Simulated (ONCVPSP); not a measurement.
# Pseudopotential generation for W: ONCV, PBE

Aim: build the potential from the settings below, then test how well it stands in for the atom: other configurations, scattering, ghost states and the plane-wave cutoff that it needs.

Program: ONCVPSP 4.0.1.1 (patched build). Reference atom: PBE, scalar-relativistic, spherical and spin-unpolarised. All values are calculated.

## 1. Starting point

The settings as typed:

| Quantity | Value |
| --- | --- |
| element | tungsten (W, Z = 74) |
| type | optimised norm-conserving Vanderbilt (ONCV) |
| frozen core | [Kr] 4d10 4f14 5s2 |
| valence charge | 12 |
| reference configuration | 5p6 5d4 6s2 |
| partial waves | 6s: rc 2.90 bohr, ncon 4, nbas 8, qcut 2.4 1/bohr, 2 projectors, debl 0.5 Ha; 5p: rc 2.00 bohr, ncon 5, nbas 8, qcut 7.5 1/bohr, 1 projector; 5d: rc 2.10 bohr, ncon 5, nbas 9, qcut 6 1/bohr, 1 projector |
| local potential | polynomial inside 1.95 bohr (lpopt 5, dvloc0 0 Ha) |
| core correction | Teter function fitted to the true core (icmod 2), fcfact 0.4 |

The outer shells as boxes (Hund's rule for the drawing; the calculation is spin-unpolarised):

```
[Kr] core
4d [↑↓][↑↓][↑↓][↑↓][↑↓]
4f [↑↓][↑↓][↑↓][↑↓][↑↓][↑↓][↑↓]
5s [↑↓]
5p [↑↓][↑↓][↑↓]
5d [↑ ][↑ ][↑ ][↑ ][  ]
6s [↑↓]
```

## 2. Generating the potential

W.dat reads:

```
# ATOM AND REFERENCE CONFIGURATION
# atsym  z   nc   nv     iexc    psfile
  W 74.00   11    3        4      upf
#
#   n    l    f
    1    0    2.00
    2    0    2.00
    2    1    6.00
    3    0    2.00
    3    1    6.00
    3    2   10.00
    4    0    2.00
    4    1    6.00
    4    2   10.00
    4    3   14.00
    5    0    2.00
    5    1    6.00
    5    2    4.00
    6    0    2.00
#
# PSEUDOPOTENTIAL AND OPTIMIZATION
# lmax
    2
#
#   l,   rc,      ep,       ncon, nbas, qcut
    0    2.90    0.00    4    8    2.40
    1    2.00    0.00    5    8    7.50
    2    2.10    0.00    5    9    6.00
#
# LOCAL POTENTIAL
# lloc, lpopt,  rc(5),   dvloc0
    4    5    1.95    0.00
#
# VANDERBILT-KLEINMAN-BYLANDER PROJECTORs
# l, nproj, debl
    0    2    0.50
    1    1    0.90
    2    1    0.60
#
# MODEL CORE CHARGE
# icmod, fcfact, rcfact
    2    0.40    1.00
#
# LOG DERIVATIVE ANALYSIS
# epsh1, epsh2, depsh
   -3.00    5.00    0.02
#
# OUTPUT GRID
# rlmax, drl
    6.00    0.01
#
# TEST CONFIGURATIONS
# ncnf
    4
# nvcnf
#   n    l    f
    3
    5    1    6.00
    5    2    4.00
    6    0    1.00
#
    3
    5    1    6.00
    5    2    4.00
    6    0    0.00
#
    3
    5    1    6.00
    5    2    3.00
    6    0    0.00
#
    3
    5    1    6.00
    5    2    4.50
    6    0    1.50
#
```

On the command line:

```console
$ oncvpsp.x < W.dat > W.out
```

What the program wrote to W.out (without the consistency checks and plot data):

```text
ONCVPSP  (Optimized Norm-Conservinng Vanderbilt PSeudopotential)
scalar-relativistic version 4.0.1.1, modified

#   n    l    f        energy (Ha)
    1    0    2.00    -2.5540165E+03
    2    0    2.00    -4.4081250E+02
    2    1    6.00    -3.8546869E+02
    3    0    2.00    -1.0152223E+02
    3    1    6.00    -8.5135760E+01
    3    2   10.00    -6.6302367E+01
    4    0    2.00    -2.0944040E+01
    4    1    6.00    -1.5570103E+01
    4    2   10.00    -8.7621447E+00
    4    3   14.00    -1.2203271E+00
    5    0    2.00    -2.9058909E+00
    5    1    6.00    -1.5876493E+00
    5    2    4.00    -1.6464925E-01
    6    0    2.00    -2.0995059E-01

Reference configufation results
  iterations    36
  all-electron total energy (Ha)   -1.61425134D+04

Begin loop to  construct optimized pseudo wave functions
and semi-local pseudopoentials for all angular momenta

   Wellstate for l =  0  n =  7
     eigenvalue =   0.2900
     asymptotic potential =   0.7900
     half-point radius =  6.5419

Calculating optimized projector #   1

 for l=   0

    Fraction of norm inside rc  0.461932
    Optimizing pswf for qcut=   2.40 a_B^-1,  ecut=   2.88 Ha
    Residual kinetic energy error=  1.12D-03 Ha

    Energy error per electron        Cutoff
         Ha          eV             Ha
         0.01000     0.27211        1.78
         0.00100     0.02721        2.98
         0.00010     0.00272       16.08
         0.00001     0.00027       20.72

Calculating optimized projector #   2

 for l=   0

    Fraction of norm inside rc  0.208978
    Optimizing pswf for qcut=   2.40 a_B^-1,  ecut=   2.88 Ha
    Residual kinetic energy error=  1.91D-03 Ha

    Energy error per electron        Cutoff
         Ha          eV             Ha
         0.01000     0.27211        2.14
         0.00100     0.02721        3.35
         0.00010     0.00272        9.67
         0.00001     0.00027       21.34

Calculating optimized projector #   1

 for l=   1

    Fraction of norm inside rc  0.940415
    Optimizing pswf for qcut=   7.50 a_B^-1,  ecut=  28.10 Ha
    Residual kinetic energy error=  3.06D-06 Ha

    Energy error per electron        Cutoff
         Ha          eV             Ha
         0.01000     0.27211        8.55
         0.00100     0.02721       17.16
         0.00010     0.00272       22.48
         0.00001     0.00027       26.25

Calculating optimized projector #   1

 for l=   2

    Fraction of norm inside rc  0.605826
    Optimizing pswf for qcut=   5.99 a_B^-1,  ecut=  17.96 Ha
    Residual kinetic energy error=  2.51D-05 Ha

    Energy error per electron        Cutoff
         Ha          eV             Ha
         0.01000     0.27211       10.51
         0.00100     0.02721       13.74
         0.00010     0.00272       16.42
         0.00001     0.00027       23.21

Construct Vanderbilt / Kleinmman-Bylander projectors

B matrix Hermiticity error, ll=   0
   1   2    2.2607E-05

  Orthonormal projector coefficients  3.9470E+00  5.6505E-01

Model core correction analysis
  based on d2Exc/dn_idn_j

d2excae - all-electron derivatives

   -2.512009D-02   -1.429828D-02   -2.556739D-03
   -1.429828D-02   -1.789952D-02   -1.296839D-02
   -2.556396D-03   -1.296653D-02   -2.405101D-02

d2excps - pseudofunction derivatives with no core correction

   -3.820328D-02   -1.806833D-02   -3.349910D-03
   -1.806872D-02   -1.977105D-02   -1.385610D-02
   -3.349608D-03   -1.385415D-02   -2.407027D-02

rms 2nd derivative error    4.783497E-03

amplitude prefactor, scale prefactor
    4.8586    1.3627

d2excps - pseudofunction derivatives with core correction

   -2.538151D-02   -1.451356D-02   -3.139673D-03
   -1.451354D-02   -1.831447D-02   -1.368497D-02
   -3.139381D-03   -1.368295D-02   -2.399016D-02

rms 2nd derivative error    4.764840E-04

Pseudoatom total energy  -46.316057

Diagnostic tests using Vanderbilt-Kleinman-Bylander pseudopotentials
  1 or more projectors used as specified by nproj input data

   l    rcore       rmatch      e in        delta e   norm test  slope test

   0   2.9158049   3.0043351  -0.2099506  -0.0000002   1.0000489   1.0000599
   0   2.9158049   3.0043351   0.2900494   0.0000002   1.0000825   1.0000825

   1   2.0002565   2.0609886  -1.5876493  -0.0000005   0.9999987   0.9999979

   2   2.1108993   2.1749907  -0.1646492  -0.0000004   1.0000002   1.0000046

 Testing for bound ghosts
   n   l    E NL Schr. Eq   E Basis Diag.   E Cutoff

       0                       -0.310091     30.71  WARNING - GHOST(-)
   1   0       -0.209951       -0.209253     30.71

   2   1       -1.587650       -1.587649     56.08

   3   2       -0.164650       -0.162400     77.27

 Testing for highly-localized positive-energy ghosts
       l    <radius>/rc     E Basis Diag.   E Cutoff

Test configuration 0

   n   l     f        eae           eps        diff
   1   0  2.0000-2554.01648257
   2   0  2.0000 -440.81249975
   2   1  6.0000 -385.46869021
   3   0  2.0000 -101.52222840
   3   1  6.0000  -85.13576036
   3   2 10.0000  -66.30236720
   4   0  2.0000  -20.94403960
   4   1  6.0000  -15.57010256
   4   2 10.0000   -8.76214472
   4   3 14.0000   -1.22032709
   5   0  2.0000   -2.90589091
   5   1  6.0000   -1.58764932   -1.58764978   -4.66D-07
   5   2  4.0000   -0.16464925   -0.16464967   -4.17D-07
   6   0  2.0000   -0.20995059   -0.20995082   -2.36D-07

    Total energies and differences
      AE_ref= -1.61425134D+04  AE_tst= -1.61425134D+04  dif=  0.00D+00
      PS_ref= -4.63160572D+01  PS_tst= -4.63160572D+01  dif= -7.11D-15
      PSP excitation error=  7.11D-15

Test configuration 1

   n   l     f        eae           eps        diff
   1   0  2.0000-2554.29339267
   2   0  2.0000 -441.08744223
   2   1  6.0000 -385.74369191
   3   0  2.0000 -101.79738334
   3   1  6.0000  -85.41091876
   3   2 10.0000  -66.57739252
   4   0  2.0000  -21.21929772
   4   1  6.0000  -15.84531711
   4   2 10.0000   -9.03722917
   4   3 14.0000   -1.49534176
   5   0  2.0000   -3.18114191
   5   1  6.0000   -1.86379527   -1.86134181    2.45D-03
   5   2  4.0000   -0.43098130   -0.43054240    4.39D-04
   6   0  1.0000   -0.44766545   -0.44809315   -4.28D-04

    Total energies and differences
      AE_ref= -1.61425134D+04  AE_tst= -1.61421869D+04  dif=  3.26D-01
      PS_ref= -4.63160572D+01  PS_tst= -4.59892638D+01  dif=  3.27D-01
      PSP excitation error= -3.31D-04

Test configuration 2

   n   l     f        eae           eps        diff
   1   0  2.0000-2554.61257383
   2   0  2.0000 -441.40399517
   2   1  6.0000 -386.06033646
   3   0  2.0000 -102.11383988
   3   1  6.0000  -85.72738216
   3   2 10.0000  -66.89373317
   4   0  2.0000  -21.53583630
   4   1  6.0000  -16.16181158
   4   2 10.0000   -9.35356450
   4   3 14.0000   -1.81143461
   5   0  2.0000   -3.49679521
   5   1  6.0000   -2.17922323   -2.17430464    4.92D-03
   5   2  4.0000   -0.73062511   -0.72969202    9.33D-04

    Total energies and differences
      AE_ref= -1.61425134D+04  AE_tst= -1.61416107D+04  dif=  9.03D-01
      PS_ref= -4.63160572D+01  PS_tst= -4.54122146D+01  dif=  9.04D-01
      PSP excitation error= -1.16D-03

Test configuration 3

   n   l     f        eae           eps        diff
   1   0  2.0000-2555.09139038
   2   0  2.0000 -441.88462466
   2   1  6.0000 -386.54100199
   3   0  2.0000 -102.59157382
   3   1  6.0000  -86.20512918
   3   2 10.0000  -67.37199265
   4   0  2.0000  -22.01305344
   4   1  6.0000  -16.63916079
   4   2 10.0000   -9.83111873
   4   3 14.0000   -2.28795387
   5   0  2.0000   -3.96754052
   5   1  6.0000   -2.63955155   -2.63654523    3.01D-03
   5   2  3.0000   -1.14320517   -1.14250792    6.97D-04

    Total energies and differences
      AE_ref= -1.61425134D+04  AE_tst= -1.61406779D+04  dif=  1.84D+00
      PS_ref= -4.63160572D+01  PS_tst= -4.44802066D+01  dif=  1.84D+00
      PSP excitation error= -3.86D-04

Test configuration 4

   n   l     f        eae           eps        diff
   1   0  2.0000-2553.97984504
   2   0  2.0000 -440.77405068
   2   1  6.0000 -385.43029219
   3   0  2.0000 -101.48426060
   3   1  6.0000  -85.09779418
   3   2 10.0000  -66.26423590
   4   0  2.0000  -20.90610636
   4   1  6.0000  -15.53210212
   4   2 10.0000   -8.72399297
   4   3 14.0000   -1.18222121
   5   0  2.0000   -2.86852203
   5   1  6.0000   -1.55298896   -1.55090868    2.08D-03
   5   2  4.5000   -0.14201051   -0.14177079    2.40D-04
   6   0  1.5000   -0.19894580   -0.19934963   -4.04D-04

    Total energies and differences
      AE_ref= -1.61425134D+04  AE_tst= -1.61424878D+04  dif=  2.55D-02
      PS_ref= -4.63160572D+01  PS_tst= -4.62902717D+01  dif=  2.58D-02
      PSP excitation error= -2.44D-04
```

Run time: 4.7 s. Hardware: 1 thread of Neoverse-V1, shared host.

All-electron and pseudo partial waves u(r) = r·R(r), from the program's wave files:

```tsv
r (bohr)	6s AE	6s PS
0.145	-0.1285	0.0107
0.290	0.1382	0.0224
0.435	0.1269	0.0370
0.580	-0.1009	0.0565
0.725	-0.2629	0.0830
0.870	-0.2970	0.1175
1.015	-0.2328	0.1595
1.160	-0.1144	0.2072
1.305	0.0239	0.2583
1.450	0.1601	0.3112
1.595	0.2825	0.3650
1.740	0.3858	0.4193
1.885	0.4688	0.4730
2.030	0.5325	0.5238
2.175	0.5788	0.5682
2.320	0.6098	0.6026
2.465	0.6281	0.6248
2.610	0.6356	0.6347
2.755	0.6343	0.6342
2.900	0.6259	0.6258
3.045	0.6118	0.6118
3.190	0.5934	0.5933
3.335	0.5717	0.5716
3.480	0.5476	0.5476
3.625	0.5220	0.5220
3.770	0.4954	0.4954
```

Densities times 4π (e/bohr³); a dash where the program caps the true core:

```tsv
r (bohr)	pseudo valence	true core	model core
0.145	0.4929	–	30.66
0.435	3.715	–	23.86
0.725	6.958	–	14.27
1.015	6.89	8.925	6.364
1.305	4.403	2.008	1.996
1.595	2.203	0.4786	0.3883
1.885	1.084	0.1152	0.03291
2.175	0.5962	0.02823	2.888e-05
2.465	0.3651	0.007141	0.0006551
2.755	0.2355	0.001879	9.077e-05
3.045	0.155	0.0005158	1.487e-05
3.335	0.1026	0.0001478	2.165e-05
3.625	0.06788	4.407e-05	2.214e-07
```

## 3. The configuration tests of the same run

Excitation and ionisation energies from 5p6 5d4 6s2, with the error of the potential.

| valence configuration | charge | ΔE all-electron (eV) | error AE − PS (meV) |
| --- | --- | --- | --- |
| 5p6 5d4 6s1 | +1 | 8.883 | -9.0 |
| 5p6 5d4 6s0 | +2 | 24.563 | -32 |
| 5p6 5d3 6s0 | +3 | 49.946 | -11 |
| 5p6 5d4.5 6s1.5 | 0 | 0.695 | -6.6 |

## 4. Does it scatter like the atom?

Taken from the files of the generation run. The phase is arctan(r·R′/R) of the radial function R, unwrapped, with energies in Ha. A pole is an energy at which the radial function vanishes at the test radius. The pseudo phase is shifted by a multiple of π to meet the all-electron one at the reference energy. Levels narrower than the energy grid can be missing from the poles. The last column is the largest difference on the grid between −0.5 and +0.5 Ha.

| channel | radius (bohr) | reference (Ha) | poles AE | poles PS | window around the reference with phases within 0.05 rad (Ha) | largest difference near zero (rad) |
| --- | --- | --- | --- | --- | --- | --- |
| s | 2.95 | -0.21 | -2.90, 0.58, 4.15 | -0.31, 0.58, 3.59 | -0.3 to 1.8 | 3.140 |
| p | 2.02 | -1.59 | -1.28, 4.84 | -1.29, 3.83 | below 0.2 | 0.067 |
| d | 2.14 | -0.16 | 0.59 | 0.59 | the whole range | 0.000 |

Phases (rad) along the scan:

```tsv
E (Ha)	s AE	s PS	d AE	d PS
-2.98	1.381	1.394	1.319	1.319
-2.54	-1.766	1.373	1.287	1.287
-2.10	-1.798	1.342	1.241	1.241
-1.66	-1.847	1.293	1.166	1.166
-1.22	-1.943	1.197	1.014	1.015
-0.78	-2.224	0.917	0.568	0.568
-0.34	-3.681	-0.541	-0.733	-0.733
0.10	-4.509	-4.509	-1.351	-1.351
0.54	-4.702	-4.702	-1.556	-1.556
0.98	-4.821	-4.822	-1.680	-1.679
1.42	-4.988	-4.992	-1.802	-1.801
1.86	-5.674	-5.775	-1.991	-1.989
2.30	-7.364	-7.439	-2.468	-2.461
2.74	-7.657	-7.697	-3.622	-3.616
3.18	-7.754	-7.792	-4.232	-4.232
3.62	-7.808	-7.858	-4.439	-4.440
4.06	-7.847	-7.938	-4.538	-4.540
4.50	-7.882	-8.197	-4.599	-4.601
4.94	-7.921	-10.606	-4.642	-4.644
```

## 5. Plane-wave cutoff and ghosts

Read off the output, the cutoffs (Ha) at which the residual kinetic energy of the hardest occupied pseudo-wave falls to 1 and 0.1 mHa per electron: 17 Ha and 22 Ha.

The program's own ghost test: GHOST(-) flagged for s at -8.4 eV; no localised positive-energy state flagged.

Cutoff (Ha) at which the first wave of each channel reaches a given error (Ha per electron):

```tsv
error	s	p	d
1.0e-02	1.8	8.6	10.5
3.2e-03	2.4	10.0	12.3
1.0e-03	3.0	17.2	13.7
3.2e-04	6.4	20.2	15.2
1.0e-04	16.1	22.5	16.4
3.2e-05	18.9	24.5	17.7
1.0e-05	20.7	26.2	23.2
```

## 6. What came out

| quantity | value |
| --- | --- |
| cutoffs for 1 and 0.1 mHa per electron, occupied waves | 17 Ha and 22 Ha |
| bound ghosts | s at -8.44 eV |
| GHOST(+) flags | none at low energy |
| largest test error (AE − PS) | -32 meV, for 5p6 5d4 6s0 |
| largest phase difference near zero energy, channels read | 3.140 rad |
| rms error of d²Exc/dn², without and with the model core | 4.78 and 0.48 mHa |

In words: It has a bound ghost (s), a state that the atom doesn't have, and that rules the file out. By total energies transferability is fair: the largest error is 32 meV on 24.6 eV, for 5p6 5d4 6s0. The potential is soft on the atom: the looser tolerance needs 17 Ha. At the looser tolerance the 5p wave is the slowest; 5d needs 14 Ha. Near zero energy the largest phase difference among the channels read is 3.14 rad, in the s channel (at the energies tabulated). A step near π is an extra or missing state, not a misfit of shape. The pseudo curves have a pole with no partner nearby in the atom's: s at -0.31 Ha. These are tests on the free atom; a crystal test is still owed.
